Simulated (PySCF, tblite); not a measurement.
# C₅H₁₃ClGeSi: geometry, infrared bands and NMR shifts

Aim: predict the infrared bands and NMR shifts of C₅H₁₃ClGeSi (`C/C(=C\Cl)[CH2][GeH2][CH2][SiH3]`).

Computed with tblite 0.8.0 and PySCF 2.14.0, with density-fitted response routines of our own, on a single molecule in the gas phase. Atoms count from 0, in the outputs and in this text.

### Step 1. The starting structure

21 atoms, charge 0, multiplicity 1; geometry from: force field or distance geometry start.

Bonds of the start (Å): C0–C1 1.49, C1–C2 1.35, C2–Cl3 1.78, C1–C4 1.52, C4–Ge5 1.95, Ge5–C6 1.95, C6–Si7 1.88, C0–H8 1.11, C0–H9 1.11, C0–H10 1.12, C2–H11 1.07, C4–H12 1.11, C4–H13 1.11, Ge5–H14 1.54, Ge5–H15 1.54, C6–H16 1.11, C6–H17 1.11, Si7–H18 1.47, Si7–H19 1.47, Si7–H20 1.47.

### Step 2. Optimising the geometry with GFN2-xTB

Job settings and geometry (Å):

```
{"job": {"kind": "relax", "xc": "GFN2-xTB", "basis": "xTB"}, "charge": 0, "multiplicity": 1}
C     -2.769400    -0.207100    -0.693600
C     -1.588400     0.140600     0.151900
C     -1.298500     1.409000     0.492900
Cl    -2.316300     2.773300    -0.026700
C     -0.660600    -0.969700     0.616400
Ge     0.676500    -1.312900    -0.766200
C      1.782200     0.269000    -1.061200
Si     2.827200     0.607800     0.460800
H     -2.824600    -1.298800    -0.890200
H     -2.710500     0.319000    -1.664500
H     -3.714800     0.100200    -0.177600
H     -0.436200     1.642000     1.089700
H     -0.156900    -0.704000     1.571700
H     -1.230700    -1.901800     0.781700
H      1.578400    -2.485500    -0.320700
H     -0.041200    -1.679900    -2.073100
H      1.132500     1.143100    -1.262800
H      2.447800     0.083800    -1.925500
H      3.679100    -0.556100     0.734100
H      1.958800     0.852300     1.623200
H      3.656900     1.792400     0.220200
```

Run with:

```bash
> OMP_NUM_THREADS=1 python probes_run.py task.json out
```

The driver reads the jobs from task.json and runs them one after another.

**Question.** This job is followed by: GFN2-xTB harmonic vibrations, gas phase; GIAO PBE0/pcSseg-1 NMR shielding, non-relativistic, gas phase. Predict these results of the whole session: strongest single infrared mode (GFN2-xTB); zero-point energy (GFN2-xTB); ¹³C shifts against TMS (PBE0/pcSseg-1); ¹H shifts against TMS (PBE0/pcSseg-1, means over atoms taken as alike); ³⁵Cl shifts against HCl (PBE0/pcSseg-1); ⁷³Ge shifts against GeMe4 (PBE0/pcSseg-1); ²⁹Si shifts against TMS (PBE0/pcSseg-1).

As calculated:

| quantity | value |
| --- | --- |
| strongest single infrared mode (GFN2-xTB) | 1956 cm⁻¹, 512 km/mol |
| zero-point energy (GFN2-xTB) | 95.1 kcal/mol |
| ¹³C shifts against TMS (PBE0/pcSseg-1) | 144.2, 122.0, 24.0, 19.3, -15.2 ppm |
| ¹H shifts against TMS (PBE0/pcSseg-1, means over atoms taken as alike) | 5.89, 4.17, 3.98, 1.99, 1.95, -0.14 ppm |
| ³⁵Cl shifts against HCl (PBE0/pcSseg-1) | 175 ppm |
| ⁷³Ge shifts against GeMe4 (PBE0/pcSseg-1) | -138 ppm |
| ²⁹Si shifts against TMS (PBE0/pcSseg-1) | -72.8 ppm |

Relaxing lowered the energy by 0.211 eV in 144 steps; the close pair that moved most is C2–Cl3, from 1.780 to 1.729 Å. No mode is imaginary among the 57: a minimum at this level. The strongest single mode, at 1956 cm⁻¹, moves mainly H14. Unscaled tight-binding wavenumbers are off by several per cent, some by more. Its intensities can rank the bands wrongly. H11 (hydrogen on an alkene CH) lies farthest downfield among hydrogen, at 5.89 ppm; attached to an sp2 carbon and in the plane of the double bond. At PBE0/pcSseg-1: Shielding is most anisotropic at Cl3 (span 394 ppm, paramagnetic term -372 ppm). Spin-orbit coupling is left out, which matters for shieldings and couplings at and beside the heavy atoms.

Wall times with 21 atoms in the input: PBE0/pcSseg-1 NMR shielding in PySCF, 1.9 min on one thread of Arm Neoverse N1. The hosts were shared with other jobs, which can slow a run.
